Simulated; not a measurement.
# MoW: a trial structure relaxed

Where does this trial cell of MoW go when cell and atoms are let free?

Program: an electronic-structure code. Level of theory: DFT PBE, scalar-relativistic, plane waves, PAW. These are calculated values, not measurements.

### 1 Starting point

It takes space group Pmmm (No. 47, orthorhombic). The conventional cell has a = 3.959 Å, b = 4.487 Å, c = 14.000 Å, α = 90.00°, β = 90.00°, γ = 90.00°. Mo (site symmetry mmm) has 2 W at 2.24 Å in its first shell of neighbours. W (site symmetry mmm) is surrounded by 2 Mo at 2.24 Å.

Structure file:

```xyz
2
Lattice="3.9590 0.0000 0.0000 0.0000 4.4870 0.0000 0.0000 0.0000 14.0000" Properties=species:S:1:pos:R:3 pbc="T T F"
Mo    1.9795    2.2435    7.0000
W     1.9795    0.0000    7.0000
```

A structure generator made this guess: random sheet by layer group and Wyckoff sites. The dimensions are guesses.

It is a sheet, periodic along a and b, with vacuum along c; volumes and pressures of the box carry no meaning, and space groups named for it are those of the box.

### 2 A first look at the guess

input.yaml

```yaml
crystal:
  lattice:
    - [3.959037, 0.0, 0.0]
    - [0.0, 4.487012, 0.0]
    - [0.0, 0.0, 14.0]
  atoms:
    - { symbol: Mo, position: [0.5, 0.5, 0.5] }
    - { symbol: W, position: [0.5, 0.0, 0.5] }
  periodic: [true, true, false]
basis:
  ecutwfc: 420
kpoints:
  mp_grid: { grid: [4, 4, 1] }
hamiltonian:
  xc: pbe
scf:
  occupations: { method: gaussian, width: 0.1 }
  lower_state_search: "off"
output:
  forces: true
  stress: true
  eigenvalues: true
```

Command:

```console
dft run input.yaml --threads 1 --pin off --max-ram 2560MiB --backend cpu --events-out ev --progress --plain --runs-dir out
```

The log of the run, shortened:

```text
Warning: crystal.periodic: the lattice vector that does not repeat stood 0.000° off the slab's normal, 14.000 Å along it as the deck builds it. The run solves the slab on a vector along the normal, 23.800 Å long, with every atom where it was (on the deck's vector they left 14.00 Å outside [...]
Warning: RAYON_NUM_THREADS=1 ignored (pool sized by the plan → 1); use --threads N
[...]
Pseudopotentials: kind: paw
Pseudopotential: Mo, paw, valence charge 14, recommended cutoff 420 eV (normal), Mo.paw
Pseudopotential: W, paw, valence charge 14, recommended cutoff 420 eV (normal), W.paw
Functional definition: PBE
[...]
Crystal: 2 atoms, lattice volume = 422.789 Å³
Basis set: ecut = 420 eV, 8265 PW (Γ), exchange–correlation on 54×60×320 points (8 copies of the dense FFT grid, shifted against one another)
[...]
SCF iter   1: F=—  HF=-15331.442450 eV  |F-HF|=—  |Δ(HF+E_count)|=         —  Δρ=7.77e-3  dr2=2.18e-1  ethr=1.77e-3  ⟨swp⟩=9.4  Hψ=1059  notcnv=0
[...]
SCF iter  10: F=-15331.423985 eV  HF=-15331.423985 eV  |F-HF|=1.38e-8  |Δ(HF+E_count)|=   5.44e-8  Δρ=1.58e-6  dr2=8.62e-9  ethr=3.57e-10  ⟨swp⟩=19.4  Hψ=1272  notcnv=0
[...]
SCF converged after 10 iterations
Free energy (F): -15331.423985 eV
[...]
E sigma→0 (E₀):  -15331.407548 eV
Entropy (-TS):   -0.032874 eV (-16.437 meV/atom)
Fermi energy:    -4.877282 eV
[...]
--- Forces (eV/Å), atoms counted from 1 ---
  atom   1  Mo    -0.00000000     0.00000000     0.00000000
  atom   2  W     -0.00000000     0.00000000     0.00000000
[...]
--- 2D stress c σ (N/m, compression-positive) ---
       -5.333485      -0.000000       0.000000
       -0.000000      -0.259072      -0.000000
        0.000000       0.000000       0.000000
  P = ½ c Tr σ = -2.7963 N/m
--- Band table (eV; the first three rows and the last of 9) ---
[... band rows left out ...]
[...]
  ° read free of the cell's end (the report's vacuum.weakly_bound_levels)
```

It took 16 s on 1 thread of Intel Xeon at 2.50GHz (Skylake/Cascade Lake), shared host; peak memory 0.55 GiB.

From the probe: largest force 0.00 eV/Å, gap on this mesh none (metal). A cheap, loose relaxation comes first.

### 3 Rough relaxation on the coarse mesh

input.yaml, as its differences from that of step 2:

```diff
@@ -22 +22,6 @@
   eigenvalues: true
+relax:
+  adjacent_minimum: "off"
+  f_tol: 0.04
+  max_steps: 70
+  cell: { stress_2d_tol: 0.16 }
```

Command:

```console
dft run input.yaml --threads 1 --pin off --max-ram 2560MiB --backend cpu --events-out ev --progress --plain --runs-dir out
```

The log of the run:

```text
Warning: crystal.periodic: the lattice vector that does not repeat stood 0.000° off the slab's normal, 14.000 Å along it as the deck builds it. The run solves the slab on a vector along the normal, 23.800 Å long, with every atom where it was (on the deck's vector they left 14.00 Å outside them, and the widest stretch free of ions among them is 0.00 Å). A fractional position that the run reports is one of the run's cell, which starts as this one, and not of the deck's: it goes into a deck with that cell's vectors. The slab on that cell runs as it stands in a deck that lists each atom with its symbol and moment, types crystal.periodic and leaves out crystal.checkpoint, crystal.saddle_side, crystal.structure_sha256, crystal.space_group, crystal.setting, crystal.reduce_to_primitive, crystal.supercell, crystal.defects and each atom's wyckoff. Where those keys changed the vectors of the plane, lay the indices of each lattice_plane and lattice_line anew on these rows. Along the normal they count this vector already. An outside_sphere can name other atoms there (type this run's as sites). In the order of the run's atom list the slab is: crystal.lattice: [[3.959037, 0.0, 0.0], [0.0, 4.487012, 0.0], [0.0, 0.0, 23.8]]; position: [0.49999999999999994, 0.49999999999999994, 0.2941176470588235]; position: [0.49999999999999994, 0.0, 0.2941176470588235];
Warning: RAYON_NUM_THREADS=1 ignored (pool sized by the plan → 1); use --threads N
crystal.periodic: the lattice vector that does not repeat stood 0.000° off the slab's normal, 14.000 Å along it as the deck builds it. The run solves the slab on a vector along the normal, 23.800 Å long, with every atom where it was (on the deck's vector they left 14.00 Å outside them, and the widest stretch free of ions among them is 0.00 Å). A fractional position that the run reports is one of the run's cell, which starts as this one, and not of the deck's: it goes into a deck with that cell's vectors. The slab on that cell runs as it stands in a deck that lists each atom with its symbol and moment, types crystal.periodic and leaves out crystal.checkpoint, crystal.saddle_side, crystal.structure_sha256, crystal.space_group, crystal.setting, crystal.reduce_to_primitive, crystal.supercell, crystal.defects and each atom's wyckoff. Where those keys changed the vectors of the plane, lay the indices of each lattice_plane and lattice_line anew on these rows. Along the normal they count this vector already. An outside_sphere can name other atoms there (type this run's as sites). In the order of the run's atom list the slab is: crystal.lattice: [[3.959037, 0.0, 0.0], [0.0, 4.487012, 0.0], [0.0, 0.0, 23.8]]; position: [0.49999999999999994, 0.49999999999999994, 0.2941176470588235]; position: [0.49999999999999994, 0.0, 0.2941176470588235];
Engine: dft, x86_64-unknown-linux-gnu
Pseudopotentials: kind: paw
Pseudopotential: Mo, paw, valence charge 14, recommended cutoff 420 eV (normal), Mo.paw
Pseudopotential: W, paw, valence charge 14, recommended cutoff 420 eV (normal), W.paw
Functional definition: PBE
  parameter kappa = 0.804
  parameter beta = 0.06672455060314922
  exchange = pbe_x(kappa = kappa, mu = beta*pi^2/3)
  correlation = pbe_c(beta = beta)
Crystal: 2 atoms, lattice volume = 422.789 Å³
Basis set: ecut = 420 eV, 8265 PW (Γ), exchange–correlation on 54×60×320 points (8 copies of the dense FFT grid, shifted against one another)
Bands: 18, of which v1, the nominal top of the filled ones, is band 14 counted from 1 (13 counted from 0)
Symmetry: 8 space group operations
Space group: Pmmm (ITA 47), of the structure as read, at distance tolerance 7.5e-5 Å
k-points: 9 of 16
Non-local potential: Mo, projectors of the file, l = 0: 3, l = 1: 2, l = 2: 2, l = 3: 1
Non-local potential: W, projectors of the file, l = 0: 3, l = 1: 2, l = 2: 2, l = 3: 1
PAW form: soft (Blöchl's): semilocal exchange-correlation on the pseudo side does not see the compensation charge
PAW one-centre angular grid: Mo, 590 points (default); XC on 64 Gauss nodes
PAW one-centre angular grid: W, 590 points (default); XC on 64 Gauss nodes
Initial density: superposition of atomic densities (neutral atoms: chi_scale 0, normalization atom), corrected by the library's trained network
Initial wavefunctions: pseudopotential atomic-orbital guess
Functional: x = pbe(κ = 0.804, μ = 0.2195149727645171), c = pbe(β = 0.06672455060314922)
SCF iter   1: F=—  HF=-15331.442450 eV  |F-HF|=—  |Δ(HF+E_count)|=         —  Δρ=7.77e-3  dr2=2.18e-1  ethr=1.77e-3  ⟨swp⟩=9.4  Hψ=1059  notcnv=0
preconditioner: auto → LDOS  [metal: Δε(μ)=0.061 eV  Ē_g=2.979 eV  σ=0.100 eV  W_gap=0.32  n_scr=36 (ndim 8)  ℏωp=6.3 eV  f_vac=0.787  D(μ)=4.70/eV (n_scr^D=12)  β→1.0]
SCF iter   2: F=—  HF=-15331.464074 eV  |F-HF|=—  |Δ(HF+E_count)|=   2.16e-2  Δρ=7.86e-3  dr2=4.55e-1  ethr=7.80e-4  ⟨swp⟩=3.8  Hψ=454  notcnv=0
SCF iter   3: F=—  HF=-15331.425039 eV  |F-HF|=—  |Δ(HF+E_count)|=   3.90e-2  Δρ=2.25e-3  dr2=4.43e-2  ethr=7.80e-4  ⟨swp⟩=9.8  Hψ=1715  notcnv=0
automatic band count: the SCF goes on with 22 bands, as 18 were too few: the levels above may hold too much charge
SCF iter   4: F=—  HF=-15331.424281 eV  |F-HF|=—  |Δ(HF+E_count)|=   7.59e-4  Δρ=7.21e-4  dr2=4.60e-3  ethr=1.58e-4  ⟨swp⟩=1.6  Hψ=281  notcnv=0  defer=6
SCF iter   5: F=—  HF=-15331.423863 eV  |F-HF|=—  |Δ(HF+E_count)|=   4.18e-4  Δρ=2.03e-4  dr2=1.98e-4  ethr=1.64e-5  ⟨swp⟩=2.7  Hψ=287  notcnv=0  defer=6
SCF iter   6: F=—  HF=-15331.423925 eV  |F-HF|=—  |Δ(HF+E_count)|=   6.23e-5  Δρ=1.70e-4  dr2=2.35e-4  ethr=7.06e-7  ⟨swp⟩=3.6  Hψ=376  notcnv=0  defer=6
SCF iter   7: F=—  HF=-15331.423916 eV  |F-HF|=—  |Δ(HF+E_count)|=   8.73e-6  Δρ=3.32e-5  dr2=8.10e-6  ethr=7.06e-7  ⟨swp⟩=1.8  Hψ=221  notcnv=0  defer=6
SCF iter   8: F=—  HF=-15331.423984 eV  |F-HF|=—  |Δ(HF+E_count)|=   6.81e-5  Δρ=1.50e-5  dr2=1.36e-6  ethr=2.89e-8  ⟨swp⟩=3.4  Hψ=367  notcnv=0  defer=6
SCF iter   9: F=—  HF=-15331.423985 eV  |F-HF|=—  |Δ(HF+E_count)|=   4.64e-7  Δρ=4.92e-6  dr2=1.56e-7  ethr=4.86e-9  ⟨swp⟩=2.3  Hψ=251  notcnv=0  defer=6
iter 10 did not close the SCF: its close was put off until two iterations running show no level that it waits for move by more than its bar (scf_convergence_deferred on its scf_iter line)
SCF iter  10: F=-15331.423985 eV  HF=-15331.423985 eV  |F-HF|=1.39e-8  |Δ(HF+E_count)|=   5.34e-8  Δρ=1.58e-6  dr2=8.45e-9  ethr=3.57e-10  ⟨swp⟩=19.6  Hψ=1287  notcnv=0
iter 11 did not close the SCF: its close was put off until two iterations running show no level that it waits for move by more than its bar (scf_convergence_deferred on its scf_iter line)
SCF iter  11: F=-15331.423985 eV  HF=-15331.423985 eV  |F-HF|=4.86e-9  |Δ(HF+E_count)|=   1.07e-8  Δρ=4.10e-7  dr2=1.10e-9  ethr=3.02e-11  ⟨swp⟩=3.3  Hψ=698  notcnv=0
SCF iter  12: F=-15331.423985 eV  HF=-15331.423985 eV  |F-HF|=5.02e-10  |Δ(HF+E_count)|=   4.88e-9  Δρ=1.37e-7  dr2=1.48e-10  ethr=3.92e-12  ⟨swp⟩=3.7  Hψ=638  notcnv=0
SCF 1 converged in 12 iterations: F = -15331.423985 eV  dr2 = 1.48e-10
relax step   1: F+E_penalty+E_count = -15331.42398490 eV  Δ(F+E_penalty+E_count) = +0.000e0 eV  max|allowed force component| = 1.613e-25 eV/Å  Δτ_max = 0.0000 Å  P = -2.796 N/m  Ω = 422.789 Å³  fix = [c, alpha, beta]  reactions: c -0.000 N/m  (12 SCF iters, dr2 threshold 1.00e-7 eV, accepted)
[... from here on, the SCF cycles and remarks between the steps are left out ...]
relax step   2: F+E_penalty+E_count = -15331.75310383 eV  Δ(F+E_penalty+E_count) = -3.291e-1 eV  max|allowed force component| = 1.010e-28 eV/Å  Δτ_max = 0.0000 Å  P = -3.133 N/m  Ω = 401.765 Å³  energy of the carried Pulay correction = +4.778e-4 eV  fix = [c, alpha, beta]  reactions: c -0.000 N/m  (8 SCF iters, dr2 threshold 2.00e-7 eV, accepted)
relax step   3: F+E_penalty+E_count = -15332.18502729 eV  Δ(F+E_penalty+E_count) = -4.319e-1 eV  max|allowed force component| = 3.155e-29 eV/Å  Δτ_max = 0.0000 Å  P = -3.705 N/m  Ω = 381.796 Å³  energy of the carried Pulay correction = +9.552e-4 eV  fix = [c, alpha, beta]  reactions: c -0.000 N/m  (9 SCF iters, dr2 threshold 2.00e-7 eV, accepted)
relax step   4: F+E_penalty+E_count = -15332.68263178 eV  Δ(F+E_penalty+E_count) = -4.976e-1 eV  max|allowed force component| = 6.311e-30 eV/Å  Δτ_max = 0.0000 Å  P = -4.198 N/m  Ω = 362.721 Å³  energy of the carried Pulay correction = +1.434e-3 eV  fix = [c, alpha, beta]  reactions: c -0.000 N/m  (7 SCF iters, dr2 threshold 2.00e-7 eV, accepted)
relax step   5: F+E_penalty+E_count = -15333.26044758 eV  Δ(F+E_penalty+E_count) = -5.778e-1 eV  max|allowed force component| = 2.524e-29 eV/Å  Δτ_max = 0.0000 Å  P = -4.202 N/m  Ω = 343.726 Å³  energy of the carried Pulay correction = +1.932e-3 eV  fix = [c, alpha, beta]  reactions: c -0.000 N/m  (7 SCF iters, dr2 threshold 2.00e-7 eV, accepted)
relax step   6: F+E_penalty+E_count = -15333.84183206 eV  Δ(F+E_penalty+E_count) = -5.814e-1 eV  max|allowed force component| = 6.311e-30 eV/Å  Δτ_max = 0.0000 Å  P = -3.632 N/m  Ω = 325.083 Å³  energy of the carried Pulay correction = +2.444e-3 eV  fix = [c, alpha, beta]  reactions: c -0.000 N/m  (8 SCF iters, dr2 threshold 2.00e-7 eV, accepted)
relax step   7: F+E_penalty+E_count = -15334.25841933 eV  Δ(F+E_penalty+E_count) = -4.166e-1 eV  max|allowed force component| = 3.155e-30 eV/Å  Δτ_max = 0.0000 Å  P = -1.181 N/m  Ω = 306.627 Å³  energy of the carried Pulay correction = +2.974e-3 eV  fix = [c, alpha, beta]  reactions: c -0.000 N/m  (11 SCF iters, dr2 threshold 2.00e-7 eV, accepted)
relax step   8: F+E_penalty+E_count = -15334.59492524 eV  Δ(F+E_penalty+E_count) = -3.365e-1 eV  max|allowed force component| = 3.155e-29 eV/Å  Δτ_max = 0.0000 Å  P = +1.308 N/m  Ω = 293.377 Å³  energy of the carried Pulay correction = +3.394e-3 eV  fix = [c, alpha, beta]  reactions: c -0.000 N/m  (11 SCF iters, dr2 threshold 2.00e-7 eV, accepted)
relax step   9: F+E_penalty+E_count = -15334.64910148 eV  Δ(F+E_penalty+E_count) = -5.418e-2 eV  max|allowed force component| = 1.262e-29 eV/Å  Δτ_max = 0.0000 Å  P = +2.024 N/m  Ω = 289.010 Å³  energy of the carried Pulay correction = +3.576e-3 eV  fix = [c, alpha, beta]  reactions: c +0.000 N/m  (9 SCF iters, dr2 threshold 2.00e-7 eV, accepted)
relax step  10: F+E_penalty+E_count = -15334.70208027 eV  Δ(F+E_penalty+E_count) = -5.298e-2 eV  max|allowed force component| = 5.049e-29 eV/Å  Δτ_max = 0.0000 Å  P = -2.556 N/m  Ω = 302.616 Å³  energy of the carried Pulay correction = +3.170e-3 eV  fix = [c, alpha, beta]  reactions: c -0.000 N/m  (11 SCF iters, dr2 threshold 2.00e-7 eV, accepted)
relax step  11: F+E_penalty+E_count = -15334.72708503 eV  Δ(F+E_penalty+E_count) = -2.500e-2 eV  max|allowed force component| = 2.524e-29 eV/Å  Δτ_max = 0.0000 Å  P = +1.199 N/m  Ω = 291.034 Å³  energy of the carried Pulay correction = +3.496e-3 eV  fix = [c, alpha, beta]  reactions: c +0.000 N/m  (8 SCF iters, dr2 threshold 2.00e-7 eV, accepted)
relax step  12: F+E_penalty+E_count = -15334.73251433 eV  Δ(F+E_penalty+E_count) = -5.429e-3 eV  max|allowed force component| = 2.524e-29 eV/Å  Δτ_max = 0.0000 Å  P = +0.013 N/m  Ω = 294.379 Å³  energy of the carried Pulay correction = +3.401e-3 eV  fix = [c, alpha, beta]  reactions: c +0.000 N/m  (7 SCF iters, dr2 threshold 2.00e-7 eV, accepted)
relax step  13: F+E_penalty+E_count = -15334.73195718 eV  Δ(F+E_penalty+E_count) = +5.571e-4 eV  max|allowed force component| = 0.000e0 eV/Å  Δτ_max = 0.0000 Å  P = +0.015 N/m  Ω = 294.379 Å³  fix = [c, alpha, beta]  reactions: c +0.000 N/m  stress off target by 1.80e-2 N/m on what of the cell is left free  SCF on the basis re-selected at this cell (its energy is not comparable with the rows above)  (8 SCF iters)
basis re-selected at this cell: Δ(F+E_penalty+E_count) = +5.571e-4 eV, ΔP = +0.002 N/m vs the last step (what re-selecting the basis moved, of the pressure what is left beyond the Pulay correction that the steps carried, after the strain that the cell walked since its last selection, with what the two solves' SCF thresholds leave and, on support functions, any second-order correction that the steps lacked; it is no measure of the basis error at this ecutwfc). The dense FFT grid was sized anew with the basis: this SCF ran on 18×36×160 points, the steps before it on 27×30×160, so part of this shift can come from that change (see relax.cell in the input reference). This SCF's stress stands 1.80e-2 N/m from its target on what of the cell is left free (relax.cell.stress_2d_tol is 1.60e-1 N/m) and its largest allowed force component is 0.00e0 eV/Å (relax.f_tol is 4.00e-2 eV/Å): within both
SCF converged after 8 iterations
Free energy (F): -15334.731957 eV
Harris-Foulkes:  -15334.731957 eV  (|F-HF|=5.89e-10)
Internal energy: -15334.701418 eV  (E = F + TS)
E sigma→0 (E₀):  -15334.716687 eV
Entropy (-TS):   -0.030540 eV (-15.270 meV/atom)
Fermi energy:    -5.191235 eV
--- Per-component energies (eV) ---
  E_band       = -881.675756
  E_kinetic    = 888.661847
  E_local      = -32407.920724  (includes V_loc(G=0)·N_el)
  E_nonlocal   = 149.998971
  E_hartree    = 15609.596067
  E_xc         = -444.944525
  E_vxc        = -460.428925  (∫ρ·V_xc dr)
  E_paw        = -11765.630758  (= ΣΔE_a)
  E_vpaw       = -271.179460  (= ΣTr[D̂ρ^β])
  E_aug_tail   = -0.000022  (compensation charges beyond the density's cutoff)
  E_ewald      = 12635.537726
  E_smearing   = -0.030540  (= −TS)
  E_closure    = 0.000000  (closes the sum)
  Σ components = -15334.731957   (vs F -15334.731957, Δ=0.00e0)
--- Forces (eV/Å), atoms counted from 1 ---
  atom   1  Mo     0.00000000     0.00000000     0.00000000
  atom   2  W      0.00000000     0.00000000     0.00000000
  max |Σ_I F_I| component: 0.00e0 eV/Å
--- 2D stress c σ (N/m, compression-positive) ---
        0.012079       0.000000       0.000000
        0.000000       0.018036       0.000000
        0.000000       0.000000       0.000000
  P = ½ c Tr σ = 0.0151 N/m
--- Band table (eV; the first three rows and the last of 9) ---
  k-point 0: bands = ["-79.1506", "-66.1439", "-43.8606", "-43.4831", "-42.5175", "-40.1931", "-39.9122", "-39.3102", "-11.2592", "-9.6543", "-8.5822", "-8.2712", "-7.1288", "-4.7215", "-4.3927", "-4.3383", "-2.5671", "-2.5509", "-1.7280 (-1.7280°)", "-1.3298 (-1.3298°)", "-0.4080", "-0.0640"]
  k-point 1: bands = ["-79.1503", "-66.1465", "-43.7021", "-43.4806", "-42.5159", "-40.1978", "-40.1385", "-39.3132", "-10.7415", "-8.9256", "-8.5505", "-8.0805", "-6.8490", "-5.2565", "-5.1415", "-3.8401", "-3.3059", "-2.4849", "-1.9683", "-1.4139 (-1.4139°)", "-0.5251", "-0.0315"]
  k-point 2: bands = ["-79.1500", "-66.1491", "-43.5226", "-43.4782", "-42.5143", "-40.3849", "-40.2025", "-39.3162", "-10.2225", "-9.0477", "-6.8145", "-6.7715", "-6.6725", "-6.4377", "-5.8754", "-5.6424", "-2.8097", "-2.4070", "-1.9278", "-1.5283", "-1.5098", "-1.0966"]
  k-point 8: bands = ["-78.9991", "-65.8953", "-44.2301", "-43.3161", "-43.2783", "-41.0629", "-40.1622", "-39.9901", "-8.4546", "-8.4431", "-7.6433", "-7.5489", "-5.1008", "-4.7844", "-4.7414", "-4.3264", "-4.0283", "-3.6353", "0.8246", "1.4541", "3.7637", "4.1935"]
  ° read free of the cell's end (the report's vacuum.weakly_bound_levels)
--- Relaxed structure (12 steps of the walk, 12 accepted, 1 SCFs on fresh bases) ---
  F+E_penalty+E_count = -15334.73195718 eV   max|allowed force component| = 0.000e0 eV/Å   (the final SCF, on the basis selected at the relaxed cell)
  cell:  # Å, volume = 294.3793 Å³
    - [2.5325252303007195, 2.3365663241086824e-33, 3.464620422822506e-165]
    - [2.648169525839629e-33, 4.88400983900723, -6.83942335475987e-148]
    - [2.082778364111668e-164, -3.6277655563052857e-147, 23.8]
  atoms:
    - { symbol: Mo, position: [0.4999999999999999, 0.4999999999999999, 0.2941176470588235] }
    - { symbol: W, position: [0.4999999999999999, 2.1846595413870848e-148, 0.2941176470588235] }
```

It took 3.7 min on 1 thread of Intel Xeon at 2.50GHz (Skylake/Cascade Lake), shared host; peak memory 0.57 GiB.

Relaxation path:

```
step  energy from step 1 (eV/cell)  largest force component (eV/Å)  area (Å²)
   1                        0.0000                          0.0000     17.764
   2                       -0.3291                          0.0000     16.881
   3                       -0.7610                          0.0000     16.042
   4                       -1.2586                          0.0000     15.240
   5                       -1.8365                          0.0000     14.442
   6                       -2.4178                          0.0000     13.659
   7                       -2.8344                          0.0000     12.884
   8                       -3.1709                          0.0000     12.327
   9                       -3.2251                          0.0000     12.143
  10                       -3.2781                          0.0000     12.715
  11                       -3.3031                          0.0000     12.228
  12                       -3.3085                          0.0000     12.369
  13                       -3.3080                          0.0000     12.369
```

Step 1 is the start. The plane-wave basis is chosen anew at step 13, where the geometry repeats and the energy can jump. The program itself set the box along c to 23.8 Å, to cut off the images.

```
                                               before          after
                                 a (Å)          3.959          2.533
                                 b (Å)          4.487          4.884
                                 γ (°)           90.0           90.0
                        area (Å²/atom)           8.88           6.18
thickness between outermost nuclei (Å)           0.00           0.00
                 shortest distance (Å)          2.244          2.442
                           layer group  pmmm (No. 37)  pmmm (No. 37)
```

(Continued in part 2 of 3.)
